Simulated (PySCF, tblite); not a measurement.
# C3H7BO2: Lewis adducts, NMR shifts, part 2 of 4

tblite 0.8.0 and PySCF 2.14.0. Atoms count from 0.

### Step 12. Single point (C3H8BO2−): wB97X-D3(BJ)/ma-def2-SVP

Geometry: PBE0-D3(BJ)/ma-def2-SVP.

What the job is given:

```
{"job": {"kind": "sp", "xc": "wB97X", "basis": "ma-def2-SVP", "d3": "d3bj", "grid": 2}, "charge": -1, "multiplicity": 1}
B     -1.259420     1.252845     0.218393
O      0.091451     1.704728    -0.221662
C      0.804456     0.706413    -0.850298
C      0.935876    -0.539187     0.028158
C     -0.453724    -0.977773     0.493172
O     -1.141074     0.053770     1.096038
H     -1.812254     2.167685     0.847838
H      1.812302     1.084224    -1.125589
H      0.307812     0.398458    -1.805295
H      1.550637    -0.293263     0.912440
H      1.440666    -1.356280    -0.523812
H     -1.007274    -1.360501    -0.401599
H     -0.365751    -1.830913     1.199366
H     -1.923473     0.923115    -0.816063
```

The log of the run:

```text
coarse grid: 11480 points
cycle   1  E = -294.2024541997  dE =  9.157e-01  |g| = 8.767e-01  |ddm| = 3.928e+00
cycle   2  E = -294.1814702723  dE =  2.098e-02  |g| = 1.018e+00  |ddm| = 3.117e+00
cycle   3  E = -294.3721235464  dE = -1.907e-01  |g| = 4.736e-02  |ddm| = 1.852e+00
cycle   4  E = -294.3728129586  dE = -6.894e-04  |g| = 1.870e-02  |ddm| = 1.521e-01
cycle   5  E = -294.3729078886  dE = -9.493e-05  |g| = 5.555e-03  |ddm| = 5.922e-02
cycle   6  E = -294.3729169142  dE = -9.026e-06  |g| = 7.601e-04  |ddm| = 2.109e-02
final grid: 110224 points
cycle   7  E = -294.4271752535  dE = -2.863e-05  |g| = 6.628e-03  |ddm| = 4.131e-02
cycle   8  E = -294.4271742151  dE =  1.038e-06  |g| = 7.244e-03  |ddm| = 1.349e-02
cycle   9  E = -294.4271834077  dE = -9.193e-06  |g| = 2.786e-04  |ddm| = 7.232e-03
cycle  10  E = -294.4271834337  dE = -2.596e-08  |g| = 1.397e-04  |ddm| = 1.115e-03
cycle  11  E = -294.4271834398  dE = -6.112e-09  |g| = 2.567e-05  |ddm| = 4.483e-04
converged SCF energy = -294.4271834398
```

Wall time 9.8 s (1 thread of Arm Neoverse V1, shared host); peak memory 0.8 GiB.

### Step 13. Optimising the geometry with GFN2-xTB

This step treats C3H7BFO2−, `F[BH-]1OCCCO1`.

What the job is given:

```
{"job": {"kind": "relax", "xc": "GFN2-xTB", "basis": "xTB"}, "charge": -1, "multiplicity": 1}
B     -0.676400     1.574400     0.251600
O      0.640600     1.493000     0.045100
C      1.260800     0.232300    -0.248200
C      0.408800    -0.901700     0.250300
C     -1.029100    -0.764300    -0.178200
O     -1.545200     0.515900     0.132200
H     -1.157000     2.660200     0.529500
H      2.266500     0.241200     0.187100
H      1.364600     0.165200    -1.349500
H      0.436900    -0.932200     1.378400
H      0.817000    -1.878100    -0.088600
H     -1.107500    -0.906700    -1.283200
H     -1.691500    -1.507900     0.297100
F     -1.080600     2.009200    -1.112200
```

The log of the run:

```text
step      E/eV     max force
  0    -662.34744    5.829
  1    -663.61006    3.460
  2    -664.21968    2.305
  3    -664.51666    1.133
  4    -664.56999    0.843
  5    -664.63345    0.356
  6    -664.64329    0.283
  7    -664.65397    0.247
  8    -664.66048    0.177
  9    -664.66459    0.180
 10    -664.66732    0.179
 11    -664.67045    0.152
 12    -664.67361    0.137
 13    -664.67731    0.150
 14    -664.68234    0.205
 15    -664.68914    0.269
 16    -664.69621    0.264
 17    -664.70177    0.148
 18    -664.70488    0.133
 19    -664.70646    0.107
 20    -664.70784    0.095
 21    -664.70874    0.069
 22    -664.70944    0.072
 23    -664.71002    0.064
 24    -664.71048    0.044
 25    -664.71076    0.040
 26    -664.71097    0.049
 27    -664.71121    0.054
 28    -664.71154    0.047
 29    -664.71189    0.060
 30    -664.71219    0.064
 31    -664.71247    0.055
 32    -664.71279    0.055
 33    -664.71313    0.054
 34    -664.71342    0.046
 35    -664.71364    0.037
 36    -664.71380    0.028
 37    -664.71394    0.030
 38    -664.71405    0.030
 39    -664.71412    0.028
 40    -664.71419    0.024
 41    -664.71426    0.022
 42    -664.71431    0.019
 43    -664.71434    0.012
 44    -664.71436    0.011
 45    -664.71437    0.009
```

Relaxation path: (not every step is listed)

```csv
step,energy from step 0 (eV),largest force (eV/Å)
0,0.0000,5.8285
1,-1.2626,3.4603
2,-1.8722,2.3052
3,-2.1692,1.1332
4,-2.2225,0.8434
5,-2.2860,0.3564
6,-2.2958,0.2830
7,-2.3065,0.2474
8,-2.3130,0.1773
11,-2.3230,0.1521
14,-2.3349,0.2049
17,-2.3543,0.1482
20,-2.3604,0.0955
23,-2.3626,0.0639
26,-2.3635,0.0490
29,-2.3645,0.0603
32,-2.3654,0.0552
35,-2.3662,0.0375
38,-2.3666,0.0303
40,-2.3668,0.0238
41,-2.3668,0.0224
42,-2.3669,0.0193
43,-2.3669,0.0119
44,-2.3669,0.0108
45,-2.3669,0.0086
```

Distances of close pairs at the start and the end, largest changes first:

```csv
bond,before (Å),after (Å),change (Å)
B0–O1,1.336,1.488,+0.152
B0–O5,1.375,1.487,+0.112
O1–C2,1.435,1.385,-0.050
B0–F13,1.487,1.447,-0.040
C3–H9,1.129,1.093,-0.036
C2–C3,1.503,1.535,+0.032
C4–O5,1.415,1.385,-0.030
C3–C4,1.507,1.535,+0.028
```

The end geometry stands in the next job.

### Step 14. Vibrational analysis with GFN2-xTB

What the job is given:

```
{"job": {"kind": "ir", "xc": "GFN2-xTB", "basis": "xTB"}, "charge": -1, "multiplicity": 1}
B     -0.749278     1.648056    -0.001696
O      0.695469     1.466251     0.302517
C      1.210692     0.286366    -0.207813
C      0.420541    -0.938724     0.272733
C     -1.047367    -0.726835    -0.122551
O     -1.553771     0.458481     0.383378
H     -1.162458     2.611218     0.582956
H      2.265154     0.208315     0.114273
H      1.195828     0.295775    -1.315281
H      0.488614    -0.998277     1.361886
H      0.816475    -1.860118    -0.168900
H     -1.113857    -0.744973    -1.228123
H     -1.668372    -1.554506     0.266301
F     -0.889569     1.849417    -1.428229
```

The log of the run:

```text
mode    cm-1     km/mol
  1     130.6      6.05
  2     173.2      0.14
  3     285.2      3.93
  4     389.5      3.67
  5     394.1      9.64
  6     439.2      1.15
  7     521.8      2.67
  8     624.6      4.30
  9     728.9    202.22
 10     731.0    161.66
 11     798.3     52.77
 12     897.3     12.33
 13     915.9     12.01
 14     961.6     50.92
 15     977.0     98.62
 16    1029.5     90.84
 17    1066.7    253.76
 18    1106.6     80.96
 19    1120.6    109.87
 20    1153.2    112.17
 21    1189.2      1.12
 22    1229.6     26.21
 23    1274.3     10.25
 24    1320.7      0.23
 25    1338.6     23.25
 26    1352.0     63.04
 27    1462.7      4.80
 28    1486.2     11.16
 29    1499.8     11.03
 30    2370.4    451.45
 31    2744.7     41.77
 32    2753.5    249.31
 33    2796.1    253.52
 34    2801.6     88.10
 35    2906.3    166.18
 36    2961.8     79.25
ZPE 274.735  H(298)-E 294.292  G(298)-E 195.364 kJ/mol  S 331.80 J/(mol K)
```

The strongest bands and the atoms that carry them (share of the mass-weighted mode):

```csv
cm⁻¹,km/mol,atoms
729,202.2,"B0 61 %, F13 13 %, O1 11 %"
731,161.7,"B0 56 %, O5 16 %, H6 15 %"
1067,253.8,"H6 80 %, B0 12 %"
1153,112.2,"C2 18 %, C4 17 %, C3 12 %"
2370,451.4,H6 93 %
2754,249.3,"H8 40 %, H11 30 %, H7 13 %"
2796,253.5,"H12 44 %, H7 29 %, H11 14 %"
2906,166.2,H10 92 %
```

### Step 15. Geometry optimisation at PBE0-D3(BJ)/ma-def2-SVP

This step treats C3H7BFO2−, `F[BH-]1OCCCO1`.

The job, as its differences from that of step 14:

```diff
@@ -1,2 +1,2 @@
-{"job": {"kind": "ir", "xc": "GFN2-xTB", "basis": "xTB"}, "charge": -1, "multiplicity": 1}
+{"job": {"xc": "PBE0", "basis": "ma-def2-SVP", "d3": "d3bj", "grid": 1, "kind": "geom"}, "charge": -1, "multiplicity": 1}
 B     -0.749278     1.648056    -0.001696
```

The log of the run:

```text
step   0  E = -393.13986900  max force = 0.014024
step   1  E = -393.13961911  max force = 0.007107
step   2  E = -393.14087411  max force = 0.004994
step   3  E = -393.14143355  max force = 0.003349
step   4  E = -393.14150526  max force = 0.001359
step   5  E = -393.14152511  max force = 0.000360
step   6  E = -393.14152784  max force = 0.000158
optimisation converged
```

Wall time 66 s (1 thread of Arm Neoverse V1, shared host); peak memory 0.64 GiB.

Relaxation path: (the energy doesn't fall at every step)

```csv
step,energy from step 0 (eV),largest force component (eV/Å)
0,0.0000,0.7211
1,0.0068,0.3655
2,-0.0274,0.2568
3,-0.0426,0.1722
4,-0.0445,0.0699
5,-0.0451,0.0185
6,-0.0451,0.0081
```

Distances of close pairs at the start and the end, largest changes first:

```csv
bond,before (Å),after (Å),change (Å)
B0–H6,1.200,1.239,+0.039
B0–O1,1.488,1.476,-0.012
C3–H9,1.093,1.105,+0.012
C3–H10,1.096,1.107,+0.011
B0–O5,1.487,1.476,-0.011
C3–C4,1.535,1.527,-0.007
B0–F13,1.447,1.455,+0.007
C2–C3,1.535,1.528,-0.007
```

The final coordinates are the input of the step that follows.

```csv
at the end point,value
point group (found at 0.08 Å tolerance),Cs
"rotational constants (GHz, main isotopes)","3.799, 2.860, 2.118"
```

### Step 16. Single point (C3H7BFO2−): wB97X-D3(BJ)/ma-def2-SVP

Geometry: PBE0-D3(BJ)/ma-def2-SVP.

What the job is given:

```
{"job": {"kind": "sp", "xc": "wB97X", "basis": "ma-def2-SVP", "d3": "d3bj", "grid": 2}, "charge": -1, "multiplicity": 1}
B     -1.049761     1.474493     0.099756
O      0.413313     1.634552    -0.005000
C      1.065446     0.551757    -0.570189
C      0.728000    -0.748102     0.157777
C     -0.789506    -0.911746     0.216257
O     -1.400436     0.203819     0.763728
H     -1.529939     2.423671     0.735117
H      2.160089     0.731108    -0.539384
H      0.796494     0.431771    -1.645543
H      1.124356    -0.696568     1.187783
H      1.196958    -1.614125    -0.347569
H     -1.160636    -1.112465    -0.815826
H     -1.052244    -1.803463     0.822325
F     -1.591418     1.438916    -1.250124
```

The log of the run:

```text
coarse grid: 11944 points
cycle   1  E = -393.4242002647  dE =  1.025e+00  |g| = 9.635e-01  |ddm| = 4.502e+00
cycle   2  E = -393.4285935660  dE = -4.393e-03  |g| = 1.043e+00  |ddm| = 3.103e+00
cycle   3  E = -393.6158847758  dE = -1.873e-01  |g| = 4.728e-02  |ddm| = 1.650e+00
cycle   4  E = -393.6165111321  dE = -6.264e-04  |g| = 2.597e-02  |ddm| = 1.670e-01
cycle   5  E = -393.6166447887  dE = -1.337e-04  |g| = 9.760e-03  |ddm| = 5.421e-02
cycle   6  E = -393.6166626727  dE = -1.788e-05  |g| = 2.093e-03  |ddm| = 2.176e-02
cycle   7  E = -393.6166636901  dE = -1.017e-06  |g| = 5.396e-04  |ddm| = 7.636e-03
final grid: 116456 points
cycle   8  E = -393.6834996227  dE = -3.603e-05  |g| = 7.922e-03  |ddm| = 6.484e-02
cycle   9  E = -393.6834976769  dE =  1.946e-06  |g| = 8.873e-03  |ddm| = 1.728e-02
cycle  10  E = -393.6835106879  dE = -1.301e-05  |g| = 3.219e-04  |ddm| = 8.216e-03
cycle  11  E = -393.6835107197  dE = -3.175e-08  |g| = 1.690e-04  |ddm| = 1.558e-03
cycle  12  E = -393.6835107272  dE = -7.551e-09  |g| = 3.529e-05  |ddm| = 4.837e-04
converged SCF energy = -393.6835107272
```

Wall time 7.8 s (1 thread of Arm Neoverse V1, shared host); peak memory 0.87 GiB.

### Step 17. Geometry optimisation with GFN2-xTB

This step treats C4H10BO2−, `C[BH-]1OCCCO1`.

What the job is given:

```
{"job": {"kind": "relax", "xc": "GFN2-xTB", "basis": "xTB"}, "charge": -1, "multiplicity": 1}
B     -0.676400     1.574400     0.251600
O      0.640600     1.493000     0.045100
C      1.260800     0.232300    -0.248200
C      0.408800    -0.901700     0.250300
C     -1.029100    -0.764300    -0.178200
O     -1.545200     0.515900     0.132200
H     -1.157000     2.660200     0.529500
H      2.266500     0.241200     0.187100
H      1.364600     0.165200    -1.349500
H      0.436900    -0.932200     1.378400
H      0.817000    -1.878100    -0.088600
H     -1.107500    -0.906700    -1.283200
H     -1.691500    -1.507900     0.297100
C     -1.125400     2.058000    -1.266500
H     -0.258700     2.072800    -1.935600
H     -1.908600     1.373400    -1.650900
H     -1.552900     3.095100    -1.225600
```

The log of the run:

```text
step      E/eV     max force
  0    -630.14683    7.480
  1    -631.87299    3.413
  2    -632.61554    2.102
  3    -633.00092    1.242
  4    -633.16011    1.293
  5    -633.45014    0.669
  6    -633.51636    0.551
  7    -633.56328    0.427
  8    -633.58996    0.318
  9    -633.60131    0.204
 10    -633.60602    0.160
 11    -633.61028    0.143
 12    -633.61387    0.139
 13    -633.61674    0.123
 14    -633.61926    0.134
 15    -633.62187    0.142
 16    -633.62452    0.123
 17    -633.62701    0.130
 18    -633.62911    0.105
 19    -633.63063    0.099
 20    -633.63152    0.061
 21    -633.63205    0.061
 22    -633.63253    0.055
 23    -633.63314    0.067
 24    -633.63390    0.077
 25    -633.63483    0.081
 26    -633.63599    0.105
 27    -633.63742    0.104
 28    -633.63889    0.098
 29    -633.64003    0.082
 30    -633.64085    0.072
 31    -633.64160    0.070
 32    -633.64232    0.057
 33    -633.64286    0.047
 34    -633.64316    0.034
 35    -633.64335    0.039
 36    -633.64351    0.034
 37    -633.64366    0.021
 38    -633.64376    0.023
 39    -633.64384    0.028
 40    -633.64394    0.028
 41    -633.64406    0.024
 42    -633.64417    0.025
 43    -633.64424    0.023
 44    -633.64430    0.018
 45    -633.64437    0.020
 46    -633.64444    0.018
 47    -633.64449    0.018
 48    -633.64454    0.014
 49    -633.64458    0.017
 50    -633.64464    0.025
 51    -633.64471    0.021
 52    -633.64476    0.019
 53    -633.64478    0.014
 54    -633.64480    0.010
 55    -633.60999    0.823
 56    -633.63389    0.441
 57    -633.64289    0.290
 58    -633.64405    0.184
 59    -633.64479    0.047
 60    -633.64483    0.032
 61    -633.64487    0.008
```

Along the way: (not every step is listed) (the energy doesn't fall at every step)

```csv
step,energy from step 0 (eV),largest force (eV/Å)
0,0.0000,7.4805
1,-1.7262,3.4132
2,-2.4687,2.1021
3,-2.8541,1.2424
4,-3.0133,1.2930
5,-3.3033,0.6694
6,-3.3695,0.5508
7,-3.4164,0.4275
8,-3.4431,0.3181
12,-3.4670,0.1386
16,-3.4777,0.1228
20,-3.4847,0.0615
24,-3.4871,0.0770
28,-3.4921,0.0984
32,-3.4955,0.0566
36,-3.4967,0.0342
40,-3.4971,0.0278
44,-3.4975,0.0179
48,-3.4977,0.0142
52,-3.4979,0.0187
56,-3.4871,0.4409
57,-3.4961,0.2896
58,-3.4972,0.1839
59,-3.4980,0.0472
60,-3.4980,0.0320
61,-3.4980,0.0084
```

Close pairs (by a distance rule), those that changed most:

```csv
bond,before (Å),after (Å),change (Å)
B0–O1,1.336,1.520,+0.185
B0–O5,1.375,1.520,+0.146
O1–C2,1.435,1.375,-0.060
C4–O5,1.415,1.375,-0.040
C3–H9,1.129,1.092,-0.036
C2–C3,1.503,1.535,+0.032
C13–H16,1.122,1.091,-0.031
C3–C4,1.507,1.536,+0.029
```

The end geometry stands in the next job.

### Step 18. Harmonic vibrations with GFN2-xTB

What the job is given:

```
{"job": {"kind": "ir", "xc": "GFN2-xTB", "basis": "xTB"}, "charge": -1, "multiplicity": 1}
B     -0.792903     1.660408     0.112413
O      0.695365     1.452362     0.342046
C      1.186075     0.295212    -0.215846
C      0.434708    -0.951440     0.272949
C     -1.051442    -0.750374    -0.057375
O     -1.560512     0.403732     0.490447
H     -1.135774     2.511485     0.891323
H      2.259016     0.213295     0.047339
H      1.121404     0.313244    -1.326278
H      0.549666    -1.032278     1.356342
H      0.824448    -1.858607    -0.204239
H     -1.152877    -0.761474    -1.165453
H     -1.639904    -1.604748     0.330983
C     -1.091896     2.092750    -1.471280
H     -0.165882     2.249147    -2.028230
H     -1.670111     1.337604    -2.007746
H     -1.658511     3.023388    -1.528833
```

The log of the run:

```text
mode    cm-1     km/mol
  1     -99.2      0.03
  2     150.8      3.42
  3     193.2      0.70
  4     298.1      2.18
  5     335.1      0.53
  6     382.7      6.42
  7     426.0      6.14
  8     500.9      4.46
  9     595.9      0.55
 10     651.5     94.28
 11     678.8     12.41
 12     816.8     98.01
 13     847.8     22.01
 14     885.8     19.41
 15     901.8     18.56
 16     916.8      8.84
 17     971.0     43.96
 18     983.1     81.11
 19    1035.1     83.69
 20    1093.7    319.29
 21    1111.3     73.65
 22    1129.2     42.34
 23    1154.8    130.97
 24    1189.1      0.26
 25    1233.6     21.35
 26    1281.6      6.05
 27    1322.0      0.01
 28    1343.9     24.92
 29    1357.4     66.16
 30    1370.1     15.25
 31    1464.0      5.31
 32    1489.0     15.24
 33    1501.9     14.51
 34    1541.9      1.23
 35    1553.0      4.98
 36    2319.9    445.21
 37    2677.5     24.59
 38    2689.5    312.26
 39    2765.4    305.97
 40    2771.3    107.40
 41    2895.3    179.80
 42    2958.5    156.42
 43    2961.5    151.10
 44    2966.5     89.44
 45    2981.8     74.66
ZPE 363.628  H(298)-E 385.655  G(298)-E 282.234 kJ/mol  S 346.87 J/(mol K)
```

The strongest bands and the atoms that carry them (share of the mass-weighted mode):

```csv
cm⁻¹,km/mol,atoms
1094,319.3,"H6 60 %, B0 14 %"
1155,131.0,"C4 17 %, C2 17 %, O1 12 %, O5 12 %"
2320,445.2,H6 93 %
2690,312.3,"H8 56 %, H11 26 %"
2765,306.0,"H7 44 %, H12 40 %"
2895,179.8,H10 93 %
2958,156.4,"H15 69 %, H14 16 %"
2962,151.1,"H14 54 %, H16 31 %"
```

### Step 19. Relaxing the molecule at PBE0-D3(BJ)/ma-def2-SVP

This step treats C4H10BO2−, `C[BH-]1OCCCO1`.

The job, as its differences from that of step 18:

```diff
@@ -1,2 +1,2 @@
-{"job": {"kind": "ir", "xc": "GFN2-xTB", "basis": "xTB"}, "charge": -1, "multiplicity": 1}
+{"job": {"xc": "PBE0", "basis": "ma-def2-SVP", "d3": "d3bj", "grid": 1, "kind": "geom"}, "charge": -1, "multiplicity": 1}
 B     -0.792903     1.660408     0.112413
```

The log of the run:

```text
step   0  E = -333.22503029  max force = 0.014239
step   1  E = -333.22713904  max force = 0.003427
step   2  E = -333.22729738  max force = 0.000593
step   3  E = -333.22760590  max force = 0.003315
step   4  E = -333.22772110  max force = 0.001029
step   5  E = -333.22782974  max force = 0.001447
step   6  E = -333.22809802  max force = 0.005270
step   7  E = -333.22846818  max force = 0.011417
step   8  E = -333.22890966  max force = 0.008744
step   9  E = -333.22970058  max force = 0.001274
step  10  E = -333.22975880  max force = 0.001453
step  11  E = -333.22978186  max force = 0.000421
step  12  E = -333.22978782  max force = 0.000118
optimisation converged
```

Wall time 2.7 min (1 thread of Arm Neoverse V1, shared host); peak memory 0.73 GiB.

The steps of the relaxation:

```csv
step,energy from step 0 (eV),largest force component (eV/Å)
0,0.0000,0.7322
1,-0.0574,0.1762
2,-0.0617,0.0305
3,-0.0701,0.1705
4,-0.0732,0.0529
5,-0.0762,0.0744
6,-0.0835,0.2710
7,-0.0935,0.5871
8,-0.1056,0.4496
9,-0.1271,0.0655
10,-0.1287,0.0747
11,-0.1293,0.0216
12,-0.1295,0.0061
```

Distances of close pairs at the start and the end, largest changes first:

```csv
bond,before (Å),after (Å),change (Å)
B0–H6,1.204,1.247,+0.043
B0–C13,1.669,1.647,-0.021
B0–O5,1.520,1.502,-0.019
B0–O1,1.520,1.502,-0.019
C13–H15,1.092,1.107,+0.015
C13–H16,1.091,1.106,+0.015
C13–H14,1.092,1.106,+0.014
C3–H9,1.092,1.105,+0.012
```

The final coordinates are the input of the step that follows.

```csv
at the end point,value
point group (found at 0.08 Å tolerance),Cs
"rotational constants (GHz, main isotopes)","3.699, 2.679, 2.009"
```

### Step 20. Single point (C4H10BO2−): wB97X-D3(BJ)/ma-def2-SVP

Geometry: PBE0-D3(BJ)/ma-def2-SVP.

What the job is given:

```
{"job": {"kind": "sp", "xc": "wB97X", "basis": "ma-def2-SVP", "d3": "d3bj", "grid": 2}, "charge": -1, "multiplicity": 1}
B     -0.693030     1.711638     0.060492
O      0.762147     1.405432     0.269124
C      1.182509     0.191626    -0.230968
C      0.339238    -0.965329     0.303013
C     -1.135086    -0.680353     0.020339
O     -1.523936     0.546114     0.514148
H     -0.978137     2.679787     0.793003
H      2.250229     0.035283     0.033368
H      1.137538     0.159336    -1.348617
H      0.486891    -1.043100     1.395150
H      0.650187    -1.924021    -0.156143
H     -1.292575    -0.757846    -1.084961
H     -1.767085    -1.474619     0.472157
C     -1.003611     2.090739    -1.512187
H     -0.411110     2.975084    -1.812280
H     -0.780652     1.290747    -2.244614
H     -2.071122     2.351583    -1.636243
```

The log of the run:

```text
coarse grid: 13808 points
cycle   1  E = -333.5051204507  dE =  1.014e+00  |g| = 9.066e-01  |ddm| = 4.664e+00
cycle   2  E = -333.4899062776  dE =  1.521e-02  |g| = 1.035e+00  |ddm| = 3.347e+00
cycle   3  E = -333.6891177858  dE = -1.992e-01  |g| = 6.075e-02  |ddm| = 1.975e+00
cycle   4  E = -333.6900023333  dE = -8.845e-04  |g| = 2.819e-02  |ddm| = 1.604e-01
cycle   5  E = -333.6902179099  dE = -2.156e-04  |g| = 5.639e-03  |ddm| = 6.876e-02
cycle   6  E = -333.6902276880  dE = -9.778e-06  |g| = 7.297e-04  |ddm| = 2.501e-02
final grid: 132176 points
cycle   7  E = -333.7486176535  dE = -3.979e-05  |g| = 6.856e-03  |ddm| = 7.566e-02
cycle   8  E = -333.7486171973  dE =  4.562e-07  |g| = 7.330e-03  |ddm| = 2.013e-02
cycle   9  E = -333.7486266591  dE = -9.462e-06  |g| = 3.705e-04  |ddm| = 8.299e-03
cycle  10  E = -333.7486266985  dE = -3.942e-08  |g| = 1.931e-04  |ddm| = 2.241e-03
cycle  11  E = -333.7486267095  dE = -1.104e-08  |g| = 2.708e-05  |ddm| = 1.058e-03
cycle  12  E = -333.7486267099  dE = -3.785e-10  |g| = 1.062e-05  |ddm| = 2.879e-04
converged SCF energy = -333.7486267099
```

Wall time 11 s (1 thread of Arm Neoverse V1, shared host); peak memory 0.89 GiB.

### Step 21. Single point (CH3−): wB97X-D3(BJ)/ma-def2-SVP

Geometry: PBE0-D3(BJ)/ma-def2-SVP.

What the job is given:

```
{"job": {"kind": "sp", "xc": "wB97X", "basis": "ma-def2-SVP", "d3": "d3bj", "grid": 2}, "charge": -1, "multiplicity": 1}
C      0.132473    -0.101303     0.226832
H      0.872309    -0.010293    -0.598983
H     -0.683927    -0.781647    -0.101811
H     -0.300412     0.903247     0.428426
```

The log of the run:

```text
coarse grid: 2952 points
cycle   1  E = -39.7466587367  dE = -1.791e-01  |g| = 4.457e-01  |ddm| = 1.580e+00
cycle   2  E = -39.7668168432  dE = -2.016e-02  |g| = 4.469e-01  |ddm| = 1.026e+00
cycle   3  E = -39.8245563409  dE = -5.774e-02  |g| = 2.496e-02  |ddm| = 3.962e-01
cycle   4  E = -39.8249933759  dE = -4.370e-04  |g| = 1.195e-02  |ddm| = 6.428e-02
cycle   5  E = -39.8251060202  dE = -1.126e-04  |g| = 2.253e-03  |ddm| = 4.202e-02
cycle   6  E = -39.8251141642  dE = -8.144e-06  |g| = 5.178e-04  |ddm| = 1.345e-02
final grid: 27328 points
cycle   7  E = -39.8300183918  dE = -1.992e-06  |g| = 1.078e-03  |ddm| = 4.145e-03
cycle   8  E = -39.8300186075  dE = -2.157e-07  |g| = 1.040e-03  |ddm| = 2.525e-03
cycle   9  E = -39.8300189301  dE = -3.226e-07  |g| = 1.264e-04  |ddm| = 9.587e-04
cycle  10  E = -39.8300189799  dE = -4.980e-08  |g| = 5.170e-05  |ddm| = 1.191e-03
cycle  11  E = -39.8300189909  dE = -1.099e-08  |g| = 5.523e-06  |ddm| = 8.261e-04
cycle  12  E = -39.8300189910  dE = -6.073e-11  |g| = 1.343e-06  |ddm| = 5.474e-05
converged SCF energy = -39.8300189910
```

Run time: 0.28 s. Hardware: 1 thread of Arm Neoverse V1, shared host.

[end of part 2 of 4]
